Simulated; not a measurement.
# SnC3: what a guessed cell relaxes into, part 2 of 2

Aim: relax a trial structure of SnC3 and see where it ends.

DFT PBE, scalar-relativistic, plane waves, PAW. The steps go on from the part before.

## 4. Final relaxation

The end of the coarse run is made exact in the group found at a tolerance of 0.06 Å and reduced to its primitive cell.

File input.yaml:

```yaml
crystal:
  lattice:
    - [5.8108837063, 0.0, 0.0]
    - [-2.9054418532, 5.0323729081, 0.0]
    - [0.0, 0.0, 3.1230223409]
  atoms:
    - { symbol: Sn, position: [0.3333333333, 0.6666666667, 0.0] }
    - { symbol: Sn, position: [0.6666666667, 0.3333333333, 0.0] }
    - { symbol: C, position: [0.8591033262, 0.1408966738, 0.5] }
    - { symbol: C, position: [0.8591033262, 0.7182066524, 0.5] }
    - { symbol: C, position: [0.2817933476, 0.1408966738, 0.5] }
    - { symbol: C, position: [0.1408966738, 0.8591033262, 0.5] }
    - { symbol: C, position: [0.1408966738, 0.2817933476, 0.5] }
    - { symbol: C, position: [0.7182066524, 0.8591033262, 0.5] }
basis:
  ecutwfc: 420
kpoints:
  mp_grid: { grid: [6, 6, 12] }
hamiltonian:
  xc: pbe
scf:
  occupations: { method: gaussian, width: 0.1 }
output:
  forces: true
  stress: true
  eigenvalues: true
relax:
  adjacent_minimum: "off"
  f_tol: 0.01
  max_steps: 80
  cell: { stress_tol: 0.05 }
```

Run with:

```console
$ dft run input.yaml --threads 1 --pin off --max-ram 2560MiB --backend cpu --events-out ev --progress --plain --runs-dir out
```

Output:

```text
Warning: RAYON_NUM_THREADS=1 ignored (pool sized by the plan → 1); use --threads N
Engine: dft, x86_64-unknown-linux-gnu
Pseudopotentials: kind: paw
Pseudopotential: Sn, paw, valence charge 14, recommended cutoff 420 eV (normal), Sn.paw
Pseudopotential: C, paw, valence charge 4, recommended cutoff 420 eV (normal), C.paw
Functional definition: PBE
  parameter kappa = 0.804
  parameter beta = 0.06672455060314922
  exchange = pbe_x(kappa = kappa, mu = beta*pi^2/3)
  correlation = pbe_c(beta = beta)
Crystal: 8 atoms, lattice volume = 91.325 Å³
Basis set: ecut = 420 eV, 1763 PW (Γ), exchange–correlation on 80×80×48 points (8 copies of the dense FFT grid, shifted against one another)
Bands: 34, of which v1, the nominal top of the filled ones, is band 26 counted from 1 (25 counted from 0)
Symmetry: 24 space group operations
Space group: P6/mmm (ITA 191), of the structure as read, at distance tolerance 4.5e-5 Å
k-points: 49 of 432
Non-local potential: Sn, projectors of the file, l = 0: 2, l = 1: 2, l = 2: 2, l = 3: 2
Non-local potential: C, projectors of the file, l = 0: 2, l = 1: 2, l = 2: 1
PAW form: soft (Blöchl's): semilocal exchange-correlation on the pseudo side does not see the compensation charge
PAW one-centre angular grid: Sn, 590 points (default); XC on 64 Gauss nodes
PAW one-centre angular grid: C, 110 points (default); XC on 64 Gauss nodes
Initial density: superposition of atomic densities (neutral atoms: chi_scale 0, normalization atom), corrected by the library's trained network
Initial wavefunctions: pseudopotential atomic-orbital guess
Functional: x = pbe(κ = 0.804, μ = 0.2195149727645171), c = pbe(β = 0.06672455060314922)
SCF iter   1: F=—  HF=-13546.267940 eV  |F-HF|=—  |Δ(HF+E_count)|=         —  Δρ=7.36e-3  dr2=3.09e-2  ethr=1.77e-3  ⟨swp⟩=6.9  Hψ=7632  notcnv=0  defer=7
preconditioner: auto → Kerker (q_TF=auto, 2.484 Å⁻¹)  [metal: Δε(μ)=0.035 eV  Ē_g=16.573 eV  σ=0.100 eV  W_gap=0.20  n_scr=26 (ndim 8)  ℏωp=28.0 eV  f_vac=0.001  D(μ)=1.83/eV (n_scr^D=6)]
SCF iter   2: F=—  HF=-13546.266019 eV  |F-HF|=—  |Δ(HF+E_count)|=   1.92e-3  Δρ=3.73e-3  dr2=7.46e-3  ethr=5.93e-5  ⟨swp⟩=1.2  Hψ=2073  notcnv=0  defer=8
SCF iter   3: F=—  HF=-13546.266276 eV  |F-HF|=—  |Δ(HF+E_count)|=   2.58e-4  Δρ=6.78e-4  dr2=5.26e-4  ethr=1.43e-5  ⟨swp⟩=2.7  Hψ=2329  notcnv=0  defer=8
SCF iter   4: F=—  HF=-13546.266208 eV  |F-HF|=—  |Δ(HF+E_count)|=   6.84e-5  Δρ=2.63e-4  dr2=1.16e-4  ethr=1.01e-6  ⟨swp⟩=2.4  Hψ=2871  notcnv=0  defer=8
SCF iter   5: F=—  HF=-13546.266213 eV  |F-HF|=—  |Δ(HF+E_count)|=   5.54e-6  Δρ=9.20e-5  dr2=1.01e-5  ethr=2.22e-7  ⟨swp⟩=2.5  Hψ=2874  notcnv=0  defer=8
SCF iter   6: F=—  HF=-13546.266198 eV  |F-HF|=—  |Δ(HF+E_count)|=   1.50e-5  Δρ=2.36e-5  dr2=8.39e-7  ethr=1.93e-8  ⟨swp⟩=2.1  Hψ=2789  notcnv=0  defer=8
SCF iter   7: F=-13546.266199 eV  HF=-13546.266199 eV  |F-HF|=1.99e-8  |Δ(HF+E_count)|=   3.91e-7  Δρ=7.02e-6  dr2=6.93e-8  ethr=1.92e-10  ⟨swp⟩=8.2  Hψ=8367  notcnv=0
SCF 1 converged in 7 iterations: F = -13546.266199 eV  dr2 = 6.93e-8
relax step   1: F+E_penalty+E_count = -13546.26619887 eV  Δ(F+E_penalty+E_count) = +0.000e0 eV  max|allowed force component| = 1.709e-1 eV/Å  Δτ_max = 0.0000 Å  P = +0.107 GPa  Ω = 91.325 Å³  (7 SCF iters, dr2 threshold 1.00e-7 eV, accepted)
Crystal: 8 atoms, lattice volume = 91.181 Å³
Basis set: ecut = 420 eV, 1775 PW (Γ), exchange–correlation on 80×80×48 points (8 copies of the dense FFT grid, shifted against one another)
Initial density: handed on by an earlier stage of this run
Initial wavefunctions: those handed on with the density
iter 1 solved again at ethr=2.90e-5 eV; its pass at ethr=3.10e-3 eV (dr2=1.51e-2 eV) is discarded
SCF iter   1: F=—  HF=-13546.215908 eV  |F-HF|=—  |Δ(HF+E_count)|=         —  Δρ=4.45e-3  dr2=1.52e-2  ethr=2.90e-5  ⟨swp⟩=2.0  Hψ=9593  notcnv=0
preconditioner: auto → Kerker (q_TF=auto, 2.485 Å⁻¹)  [metal: Δε(μ)=0.053 eV  Ē_g=16.611 eV  σ=0.100 eV  W_gap=0.28  n_scr=26 (ndim 8)  ℏωp=28.0 eV  f_vac=0.004  D(μ)=2.00/eV (n_scr^D=8)]
SCF iter   2: F=—  HF=-13546.213955 eV  |F-HF|=—  |Δ(HF+E_count)|=   1.95e-3  Δρ=2.43e-3  dr2=4.86e-3  ethr=2.90e-5  ⟨swp⟩=1.0  Hψ=1666  notcnv=0
SCF iter   3: F=—  HF=-13546.213111 eV  |F-HF|=—  |Δ(HF+E_count)|=   8.44e-4  Δρ=2.16e-4  dr2=5.08e-5  ethr=9.35e-6  ⟨swp⟩=2.0  Hψ=2293  notcnv=0
SCF iter   4: F=—  HF=-13546.213103 eV  |F-HF|=—  |Δ(HF+E_count)|=   8.50e-6  Δρ=5.79e-5  dr2=5.46e-6  ethr=9.78e-8  ⟨swp⟩=2.0  Hψ=2447  notcnv=0
SCF iter   5: F=-13546.213102 eV  HF=-13546.213102 eV  |F-HF|=8.64e-8  |Δ(HF+E_count)|=   6.23e-7  Δρ=1.80e-5  dr2=6.26e-7  ethr=1.54e-9  ⟨swp⟩=7.9  Hψ=7960  notcnv=0
SCF 2 converged in 5 iterations: F = -13546.213102 eV  dr2 = 6.26e-7
relax step   2: F+E_penalty+E_count = -13546.21310195 eV  Δ(F+E_penalty+E_count) = +5.310e-2 eV  max|allowed force component| = 4.767e-3 eV/Å  Δτ_max = 0.0224 Å  P = +0.655 GPa  Ω = 91.181 Å³  energy of the carried Pulay correction = +3.012e-4 eV  (5 SCF iters, dr2 threshold 8.00e-7 eV, rejected (line search))
Crystal: 8 atoms, lattice volume = 91.119 Å³
iter 1 solved again at ethr=1.52e-5 eV; its pass at ethr=3.10e-3 eV (dr2=7.91e-3 eV) is discarded
SCF iter   1: F=—  HF=-13546.274393 eV  |F-HF|=—  |Δ(HF+E_count)|=         —  Δρ=3.17e-3  dr2=7.98e-3  ethr=1.52e-5  ⟨swp⟩=1.9  Hψ=9793  notcnv=0
preconditioner: auto → Kerker (q_TF=auto, 2.485 Å⁻¹)  [metal: Δε(μ)=0.049 eV  Ē_g=16.578 eV  σ=0.100 eV  W_gap=0.26  n_scr=26 (ndim 8)  ℏωp=28.1 eV  f_vac=0.001  D(μ)=1.77/eV (n_scr^D=6)]
SCF iter   2: F=—  HF=-13546.273445 eV  |F-HF|=—  |Δ(HF+E_count)|=   9.48e-4  Δρ=1.73e-3  dr2=2.46e-3  ethr=1.52e-5  ⟨swp⟩=1.0  Hψ=1666  notcnv=0
SCF iter   3: F=—  HF=-13546.273103 eV  |F-HF|=—  |Δ(HF+E_count)|=   3.42e-4  Δρ=1.79e-4  dr2=3.02e-5  ethr=4.73e-6  ⟨swp⟩=2.0  Hψ=2236  notcnv=0
SCF iter   4: F=—  HF=-13546.273093 eV  |F-HF|=—  |Δ(HF+E_count)|=   1.00e-5  Δρ=4.59e-5  dr2=3.10e-6  ethr=5.80e-8  ⟨swp⟩=2.0  Hψ=2415  notcnv=0
SCF iter   5: F=—  HF=-13546.273090 eV  |F-HF|=—  |Δ(HF+E_count)|=   2.91e-6  Δρ=1.45e-5  dr2=3.02e-7  ethr=5.96e-9  ⟨swp⟩=2.8  Hψ=2891  notcnv=0
SCF iter   6: F=—  HF=-13546.273090 eV  |F-HF|=—  |Δ(HF+E_count)|=  1.22e-10  Δρ=4.81e-6  dr2=3.55e-8  ethr=5.81e-10  ⟨swp⟩=2.4  Hψ=2540  notcnv=0
SCF iter   7: F=—  HF=-13546.273090 eV  |F-HF|=—  |Δ(HF+E_count)|=   2.49e-8  Δρ=1.96e-6  dr2=6.44e-9  ethr=6.84e-11  ⟨swp⟩=2.0  Hψ=2447  notcnv=0
SCF iter   8: F=—  HF=-13546.273090 eV  |F-HF|=—  |Δ(HF+E_count)|=   3.18e-9  Δρ=5.71e-7  dr2=4.33e-10  ethr=1.24e-11  ⟨swp⟩=2.0  Hψ=2371  notcnv=0
SCF iter   9: F=-13546.273090 eV  HF=-13546.273090 eV  |F-HF|=0.00e0  |Δ(HF+E_count)|=  4.77e-10  Δρ=1.14e-7  dr2=1.64e-11  ethr=1.00e-12  ⟨swp⟩=5.5  Hψ=5877  notcnv=0
SCF 3 converged in 9 iterations: F = -13546.273090 eV  dr2 = 1.64e-11
relax step   3: F+E_penalty+E_count = -13546.27309027 eV  Δ(F+E_penalty+E_count) = -6.891e-3 eV  max|allowed force component| = 8.890e-2 eV/Å  Δτ_max = 0.0073 Å  P = +0.164 GPa  Ω = 91.119 Å³  energy of the carried Pulay correction = +4.302e-4 eV  (9 SCF iters, accepted)
Crystal: 8 atoms, lattice volume = 91.204 Å³
iter 1 solved again at ethr=3.76e-6 eV; its pass at ethr=3.10e-3 eV (dr2=1.95e-3 eV) is discarded
SCF iter   1: F=—  HF=-13546.273712 eV  |F-HF|=—  |Δ(HF+E_count)|=         —  Δρ=1.43e-3  dr2=2.15e-3  ethr=3.76e-6  ⟨swp⟩=2.2  Hψ=7603  notcnv=0
preconditioner: auto → Kerker (q_TF=auto, 2.484 Å⁻¹)  [metal: Δε(μ)=0.018 eV  Ē_g=16.566 eV  σ=0.100 eV  W_gap=0.10  n_scr=26 (ndim 8)  ℏωp=28.0 eV  f_vac=0.002  D(μ)=1.78/eV (n_scr^D=6)]
SCF iter   2: F=—  HF=-13546.273258 eV  |F-HF|=—  |Δ(HF+E_count)|=   4.54e-4  Δρ=7.53e-4  dr2=5.92e-4  ethr=3.76e-6  ⟨swp⟩=1.0  Hψ=1667  notcnv=0
SCF iter   3: F=—  HF=-13546.273065 eV  |F-HF|=—  |Δ(HF+E_count)|=   1.93e-4  Δρ=7.30e-5  dr2=4.89e-6  ethr=1.14e-6  ⟨swp⟩=2.0  Hψ=2289  notcnv=0
SCF iter   4: F=—  HF=-13546.273054 eV  |F-HF|=—  |Δ(HF+E_count)|=   1.09e-5  Δρ=2.20e-5  dr2=5.50e-7  ethr=1.06e-9  ⟨swp⟩=7.7  Hψ=7908  notcnv=0
SCF iter   5: F=-13546.273054 eV  HF=-13546.273054 eV  |F-HF|=9.78e-9  |Δ(HF+E_count)|=   1.68e-7  Δρ=7.57e-6  dr2=1.15e-7  ethr=1.06e-9  ⟨swp⟩=4.5  Hψ=5208  notcnv=0
SCF 4 converged in 5 iterations: F = -13546.273054 eV  dr2 = 1.15e-7
relax step   4: F+E_penalty+E_count = -13546.27305434 eV  Δ(F+E_penalty+E_count) = +3.593e-5 eV  max|allowed force component| = 7.020e-2 eV/Å  Δτ_max = 0.0040 Å  P = -0.816 GPa  Ω = 91.204 Å³  energy of the carried Pulay correction = +2.533e-4 eV  (5 SCF iters, dr2 threshold 5.49e-7 eV, accepted)
Crystal: 8 atoms, lattice volume = 90.724 Å³
iter 1 solved again at ethr=2.39e-6 eV; its pass at ethr=3.10e-3 eV (dr2=1.24e-3 eV) is discarded
SCF iter   1: F=—  HF=-13546.275506 eV  |F-HF|=—  |Δ(HF+E_count)|=         —  Δρ=1.00e-3  dr2=1.33e-3  ethr=2.39e-6  ⟨swp⟩=2.4  Hψ=8171  notcnv=0
preconditioner: auto → Kerker (q_TF=auto, 2.487 Å⁻¹)  [metal: Δε(μ)=0.038 eV  Ē_g=16.602 eV  σ=0.100 eV  W_gap=0.21  n_scr=26 (ndim 8)  ℏωp=28.1 eV  f_vac=0.002  D(μ)=1.73/eV (n_scr^D=6)]
SCF iter   2: F=—  HF=-13546.275200 eV  |F-HF|=—  |Δ(HF+E_count)|=   3.05e-4  Δρ=4.73e-4  dr2=2.96e-4  ethr=2.39e-6  ⟨swp⟩=1.1  Hψ=1673  notcnv=0
SCF iter   3: F=—  HF=-13546.275110 eV  |F-HF|=—  |Δ(HF+E_count)|=   9.00e-5  Δρ=1.10e-4  dr2=1.20e-5  ethr=5.69e-7  ⟨swp⟩=2.0  Hψ=2409  notcnv=0
SCF iter   4: F=—  HF=-13546.275113 eV  |F-HF|=—  |Δ(HF+E_count)|=   2.42e-6  Δρ=3.75e-5  dr2=2.33e-6  ethr=2.31e-8  ⟨swp⟩=2.1  Hψ=2063  notcnv=0
SCF iter   5: F=-13546.275113 eV  HF=-13546.275113 eV  |F-HF|=1.49e-7  |Δ(HF+E_count)|=   1.88e-7  Δρ=1.22e-5  dr2=3.68e-7  ethr=1.54e-9  ⟨swp⟩=6.8  Hψ=7115  notcnv=0
SCF 5 converged in 5 iterations: F = -13546.275113 eV  dr2 = 3.68e-7
relax step   5: F+E_penalty+E_count = -13546.27511277 eV  Δ(F+E_penalty+E_count) = -2.058e-3 eV  max|allowed force component| = 8.670e-4 eV/Å  Δτ_max = 0.0003 Å  P = +0.051 GPa  Ω = 90.724 Å³  energy of the carried Pulay correction = +1.257e-3 eV  (5 SCF iters, dr2 threshold 8.00e-7 eV, accepted)
Crystal: 8 atoms, lattice volume = 90.778 Å³
iter 1 solved again at ethr=2.16e-8 eV; its pass at ethr=3.10e-3 eV (dr2=1.12e-5 eV) is discarded
SCF iter   1: F=—  HF=-13546.275029 eV  |F-HF|=—  |Δ(HF+E_count)|=         —  Δρ=1.06e-4  dr2=1.20e-5  ethr=2.16e-8  ⟨swp⟩=2.0  Hψ=8096  notcnv=0
preconditioner: auto → Kerker (q_TF=auto, 2.486 Å⁻¹)  [metal: Δε(μ)=0.025 eV  Ē_g=16.600 eV  σ=0.100 eV  W_gap=0.14  n_scr=26 (ndim 8)  ℏωp=28.1 eV  f_vac=0.002  D(μ)=1.77/eV (n_scr^D=6)]
SCF iter   2: F=—  HF=-13546.275012 eV  |F-HF|=—  |Δ(HF+E_count)|=   1.69e-5  Δρ=5.07e-5  dr2=2.70e-6  ethr=2.16e-8  ⟨swp⟩=1.3  Hψ=1682  notcnv=0
SCF iter   3: F=—  HF=-13546.275010 eV  |F-HF|=—  |Δ(HF+E_count)|=   2.67e-6  Δρ=1.10e-5  dr2=9.13e-8  ethr=5.20e-9  ⟨swp⟩=2.1  Hψ=2280  notcnv=0
SCF iter   4: F=-13546.275010 eV  HF=-13546.275010 eV  |F-HF|=1.34e-9  |Δ(HF+E_count)|=   1.72e-8  Δρ=2.39e-6  dr2=6.76e-9  ethr=1.56e-11  ⟨swp⟩=5.6  Hψ=6018  notcnv=0
SCF 6 converged in 4 iterations: F = -13546.275010 eV  dr2 = 6.76e-9
relax step   6: F+E_penalty+E_count = -13546.27500983 eV  Δ(F+E_penalty+E_count) = +1.029e-4 eV  max|allowed force component| = 6.545e-4 eV/Å  Δτ_max = 0.0003 Å  P = -0.002 GPa  Ω = 90.778 Å³  energy of the carried Pulay correction = +1.145e-3 eV  (4 SCF iters, dr2 threshold 8.11e-9 eV, accepted)
Initial wavefunctions: pseudopotential atomic-orbital guess (no wavefunctions were taken with the density)
iter 1 solved again at ethr=4.40e-7 eV; its pass at ethr=3.10e-3 eV (dr2=2.29e-4 eV) is discarded
SCF iter   1: F=—  HF=-13546.274065 eV  |F-HF|=—  |Δ(HF+E_count)|=         —  Δρ=3.25e-5  dr2=1.65e-7  ethr=4.40e-7  ⟨swp⟩=3.0  Hψ=11359  notcnv=0
eigensolver tolerance schedule: the retry pair's looser diagonalisation over-reported the residual by 1383.12 of it (diagonalisation noise at 0.24 of the residual, at the tolerance the schedule requests for it); recorded, not acted on — ethr = c·dr2/N_el stays at c = 1.0e-1
SCF iter   2: F=—  HF=-13546.274046 eV  |F-HF|=—  |Δ(HF+E_count)|=   1.88e-5  Δρ=1.70e-5  dr2=3.38e-8  ethr=3.18e-10  ⟨swp⟩=3.0  Hψ=3353  notcnv=0
SCF iter   3: F=—  HF=-13546.274047 eV  |F-HF|=—  |Δ(HF+E_count)|=   1.38e-7  Δρ=3.11e-6  dr2=2.28e-9  ethr=6.50e-11  ⟨swp⟩=2.0  Hψ=2452  notcnv=0
SCF iter   4: F=—  HF=-13546.274047 eV  |F-HF|=—  |Δ(HF+E_count)|=   3.75e-9  Δρ=3.56e-7  dr2=2.12e-10  ethr=4.38e-12  ⟨swp⟩=2.2  Hψ=2584  notcnv=0
SCF iter   5: F=-13546.274047 eV  HF=-13546.274047 eV  |F-HF|=7.28e-12  |Δ(HF+E_count)|=  1.27e-11  Δρ=1.83e-7  dr2=6.15e-11  ethr=1.00e-12  ⟨swp⟩=5.3  Hψ=5558  notcnv=0
SCF 7 converged in 5 iterations: F = -13546.274047 eV  dr2 = 6.15e-11
relax step   7: F+E_penalty+E_count = -13546.27404653 eV  Δ(F+E_penalty+E_count) = +9.633e-4 eV  max|allowed force component| = 9.111e-4 eV/Å  Δτ_max = 0.0000 Å  P = -0.016 GPa  Ω = 90.778 Å³  stress off target by 3.96e-2 GPa  SCF on the basis re-selected at this cell (its energy is not comparable with the rows above)  (5 SCF iters)
basis re-selected at this cell: Δ(F+E_penalty+E_count) = +9.633e-4 eV, ΔP = -0.013 GPa vs the last step (what re-selecting the basis moved, of the pressure what is left beyond the Pulay correction that the steps carried, after the strain that the cell walked since its last selection, with what the two solves' SCF thresholds leave and, on support functions, any second-order correction that the steps lacked; it is no measure of the basis error at this ecutwfc). This SCF's stress stands 3.96e-2 GPa from its target on what of the cell is left free (relax.cell.stress_tol is 5.00e-2 GPa) and its largest allowed force component is 9.11e-4 eV/Å (relax.f_tol is 1.00e-2 eV/Å): within both
SCF converged after 5 iterations
Free energy (F): -13546.274047 eV
Harris-Foulkes:  -13546.274047 eV  (|F-HF|=7.28e-12)
Internal energy: -13546.265204 eV  (E = F + TS)
E sigma→0 (E₀):  -13546.269625 eV
Entropy (-TS):   -0.008843 eV (-1.105 meV/atom)
Fermi energy:    11.114440 eV
--- Per-component energies (eV) ---
  E_band       = -83.653863
  E_kinetic    = 905.883194
  E_local      = -2068.795221  (includes V_loc(G=0)·N_el)
  E_nonlocal   = 99.007809
  E_hartree    = 1139.846831
  E_xc         = -1050.186778
  E_vxc        = -545.442321  (∫ρ·V_xc dr)
  E_paw        = -8870.128319  (= ΣΔE_a)
  E_vpaw       = -754.001273  (= ΣTr[D̂ρ^β])
  E_aug_tail   = 0.000041  (compensation charges beyond the density's cutoff)
  E_ewald      = -3701.892761
  E_smearing   = -0.008843  (= −TS)
  E_closure    = 0.000000  (closes the sum)
  Σ components = -13546.274047   (vs F -13546.274047, Δ=0.00e0)
--- Forces (eV/Å), atoms counted from 1 ---
  atom   1  Sn     0.00000000    -0.00000000    -0.00000000
  atom   2  Sn    -0.00000000     0.00000000     0.00000000
  atom   3  C      0.00078906    -0.00045557     0.00000000
  atom   4  C     -0.00000000     0.00091113     0.00000000
  atom   5  C     -0.00078906    -0.00045557     0.00000000
  atom   6  C     -0.00078906     0.00045557    -0.00000000
  atom   7  C      0.00000000    -0.00091113    -0.00000000
  atom   8  C      0.00078906     0.00045557    -0.00000000
  max |Σ_I F_I| component: 4.62e-17 eV/Å
--- Stress (GPa, compression-positive) ---
       -0.039575       0.000000      -0.000000
        0.000000      -0.039575      -0.000000
       -0.000000      -0.000000       0.031653
  P = ⅓ Tr σ = -0.0158 GPa (-0.158 kbar)
--- Band table (eV; the first three rows and the last of 49) ---
  k-point 0: bands = ["-10.5816", "-10.5247", "-10.4768", "-10.4768", "-10.4485", "-10.4485", "-10.3685", "-10.3685", "-10.3388", "-10.3388", "-6.5427", "-3.0625", "-3.0625", "0.2895", "0.2895", "0.3681", "2.3307", "4.1639", "6.7694", "8.0026", "8.0026", "9.3636", "9.3636", "9.6505", "9.6505", "10.8925", "14.0952", "14.0952", "14.3913", "14.3913", "14.8304", "15.7522", "17.2022", "17.5563"]
  k-point 1: bands = ["-10.5631", "-10.5050", "-10.4758", "-10.4758", "-10.4470", "-10.4470", "-10.3786", "-10.3786", "-10.3472", "-10.3472", "-6.4979", "-3.0270", "-3.0270", "0.3475", "0.3475", "0.4298", "2.4310", "4.1777", "6.4509", "7.9917", "7.9917", "9.3555", "9.3555", "9.4771", "9.4771", "10.8361", "13.5878", "13.5878", "13.9727", "14.7322", "14.7322", "16.1961", "16.9373", "17.7135"]
  k-point 2: bands = ["-10.5126", "-10.4729", "-10.4729", "-10.4511", "-10.4433", "-10.4433", "-10.4059", "-10.4059", "-10.3696", "-10.3696", "-6.3711", "-2.9276", "-2.9276", "0.5111", "0.5111", "0.6097", "2.7327", "4.2161", "5.6829", "7.8708", "7.8708", "9.1520", "9.1520", "9.3099", "9.3099", "10.5496", "12.4815", "12.8584", "12.8584", "15.1116", "15.1116", "16.1137", "16.6485", "18.0472"]
  k-point 48: bands = ["-10.5440", "-10.5048", "-10.4946", "-10.4946", "-10.4501", "-10.4468", "-10.4468", "-10.3723", "-10.2577", "-10.2577", "-5.5314", "-2.7824", "-2.7824", "1.2608", "1.2608", "3.5959", "3.5959", "3.6484", "3.9288", "6.0470", "6.2180", "6.2180", "8.4658", "8.4658", "9.3554", "10.2195", "10.2195", "12.2576", "13.2138", "13.2138", "13.6069", "17.0799", "17.0799", "17.7047"]
--- Relaxed structure (6 steps of the walk, 5 accepted, 1 SCFs on fresh bases) ---
  F+E_penalty+E_count = -13546.27404653 eV   max|allowed force component| = 9.111e-4 eV/Å   (the final SCF, on the basis selected at the relaxed cell)
  cell:  # Å, volume = 90.7779 Å³
    - [5.784718876522622, 2.873755948841342e-11, -9.112217341098345e-34]
    - [-2.8923594382861983, 5.009713500805599, 6.7083118620993615e-34]
    - [-4.897303021320478e-34, 1.3356280967237666e-34, 3.1324553714603978]
  atoms:
    - { symbol: Sn, position: [0.3333333333333333, 0.6666666666666667, -5.345529420184391e-51] }
    - { symbol: Sn, position: [0.6666666666666666, 0.3333333333333333, 2.1382117680737565e-50] }
    - { symbol: C, position: [0.8579759687320656, 0.1420240312679342, 0.49999999999999994] }
    - { symbol: C, position: [0.8579759687320656, 0.7159519374641315, 0.49999999999999994] }
    - { symbol: C, position: [0.2840480625358684, 0.14202403126793425, 0.49999999999999994] }
    - { symbol: C, position: [0.14202403126793428, 0.8579759687320659, 0.49999999999999994] }
    - { symbol: C, position: [0.14202403126793425, 0.2840480625358685, 0.49999999999999994] }
    - { symbol: C, position: [0.7159519374641314, 0.8579759687320658, 0.49999999999999994] }
```

Wall time 61 s (1 thread of Intel Xeon Platinum 8259CL at 2.50GHz (Skylake/Cascade Lake), shared host); peak memory 0.5 GiB.

Step by step:

| step | energy from step 1 (eV/cell) | largest force component (eV/Å) | pressure (GPa) | volume (Å³) |
| --- | --- | --- | --- | --- |
| 1 | 0.0000 | 0.1709 | 0.11 | 91.33 |
| 2 | 0.0531 | 0.0048 | 0.66 | 91.18 |
| 3 | -0.0069 | 0.0889 | 0.16 | 91.12 |
| 4 | -0.0069 | 0.0702 | -0.82 | 91.20 |
| 5 | -0.0089 | 0.0009 | 0.05 | 90.72 |
| 6 | -0.0088 | 0.0007 | 0.00 | 90.78 |
| 7 | -0.0078 | 0.0009 | -0.02 | 90.78 |

Step 1 is the start. Step 7 repeats the geometry before it on a plane-wave basis chosen anew for that cell, so its energy need not be comparable with the rows above. Step 2 was tried and not accepted.

|  | before | after | change |
| --- | --- | --- | --- |
| a (Å) | 5.811 | 5.785 | -0.5 % |
| b (Å) | 5.811 | 5.785 | -0.5 % |
| c (Å) | 3.123 | 3.132 | +0.3 % |
| volume (Å³/atom) | 11.42 | 11.35 | -0.6 % |
| shortest distance (Å) | 1.418 | 1.423 | +0.3 % |
| space group (0.01 Å) | P6/mmm | P6/mmm | same |

The run keeps the 24 symmetry operations of the start, so it could not have lowered the symmetry.

## 5. Results

The summary covers parts 1 to 2. Changes of volume or cell count from the first structure of part 1.

| quantity | value |
| --- | --- |
| symmetry at the end (tolerance 0.05 Å) | space group P6/mmm (No. 191) |
| conventional cell | a = 5.785 Å, b = 5.785 Å, c = 3.132 Å, α = 90.00°, β = 90.00°, γ = 120.00° |
| volume | 11.35 Å³/atom |
| energy over the elements, grey Sn | +0.98 eV/atom |
| gap on the mesh | none (metal) |

The space group P6/mmm (No. 191) is kept, and the volume per atom shrinks by 8.3 % from the first guess. With a positive formation energy it can't be a ground state. No finished test with a distortion of lower symmetry is shown, so the end may be a saddle point.
